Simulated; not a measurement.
I need energies of removing a hydrogen of CH5AlCl2Si, SMILES C[SiH2][Al]([Cl])[Cl]. Use the program's Python interface. Use (for the species named): Hartree-Fock, def2-SVP basis, multiplicity 1.

```yaml
atoms:
  - { symbol: C, position_ang: [-0.7303, 0.1717, 1.3840] }
  - { symbol: Si, position_ang: [0.2595, 0.8142, -0.0558] }
  - { symbol: Al, position_ang: [0.6118, -0.9733, -1.5545] }
  - { symbol: Cl, position_ang: [-0.1294, -2.9570, -1.1033] }
  - { symbol: Cl, position_ang: [1.8490, -0.6672, -3.3861] }
  - { symbol: H, position_ang: [-0.2457, -0.5841, 1.8996] }
  - { symbol: H, position_ang: [-0.9347, 1.0576, 2.0786] }
  - { symbol: H, position_ang: [-1.7093, -0.1456, 0.9813] }
  - { symbol: H, position_ang: [-0.4396, 1.9141, -0.7167] }
  - { symbol: H, position_ang: [1.5517, 1.3183, 0.4759] }
```

Script `ch5alcl2si.py`:
```python
"""X-H bond energies of CH5AlCl2Si without relaxation."""

from dataclasses import dataclass

import dft as az
from ase import Atoms


@dataclass(frozen=True)
class Options:
    basis_set: str = "def2-SVP"
    functional: str = "hf"


settings = Options()


def energy_of(molecule, charge=0, unpaired=0):
    calc = molecule.calculation().basis(gaussian=settings.basis_set).functional(settings.functional)
    if charge:
        calc = calc.charge(charge)
    if unpaired:
        calc = calc.spin("collinear", total=unpaired)
    return calc.run().report["free_energy_ev"]

def without(molecule, index):
    rest = az.Crystal.molecule()
    for i, site in enumerate(molecule.cartesian_sites):
        if i != index:
            rest = rest.atom(site.symbol, site.position_ang)
    return rest

atoms = Atoms(["C", "Si", "Al", "Cl", "Cl", "H", "H", "H", "H", "H"], positions=[
    [-0.7303, 0.1717, 1.384],
    [0.2595, 0.8142, -0.0558],
    [0.6118, -0.9733, -1.5545],
    [-0.1294, -2.957, -1.1033],
    [1.849, -0.6672, -3.3861],
    [-0.2457, -0.5841, 1.8996],
    [-0.9347, 1.0576, 2.0786],
    [-1.7093, -0.1456, 0.9813],
    [-0.4396, 1.9141, -0.7167],
    [1.5517, 1.3183, 0.4759],
])
ch5alcl2si = az.Crystal.molecule_from_ase(atoms)

whole = energy_of(ch5alcl2si, 0)
hydrogen = energy_of(az.Crystal.molecule().atom("H", (0, 0, 0)), 0, 1)
print(f"E(molecule) = {whole:.5f} eV, E(H) = {hydrogen:.5f} eV")
for index in [7, 9]:
    radical = energy_of(without(ch5alcl2si, index), 0, 1)
    print(f"H{index}: homolysis {(radical + hydrogen - whole):.3f} eV")
    anion = energy_of(without(ch5alcl2si, index), -1)
    print(f"H{index}: loss of a proton {(anion - whole):.3f} eV")
```

Running `python ch5alcl2si.py` prints:
```text
E(molecule) = -40552.91801 eV, E(H) = -13.58606 eV
H7: homolysis 3.847 eV
H7: loss of a proton 17.851 eV
H9: homolysis 3.076 eV
H9: loss of a proton 16.226 eV
```

Total energies depend on the basis set; only differences at equal settings carry meaning. The geometry is a force-field or estimated start, not a minimum of this method, and the basis set is short of its limit. All parts are taken at fixed geometry, without zero-point energy. Hartree-Fock leaves correlation out, so bond, atomisation and ionisation energies come out well too low. Anions want diffuse functions, which this basis lacks. Hardware and time: 10 s on 1 thread of Arm Neoverse V2 (shared host), peak memory 0.36 GiB.
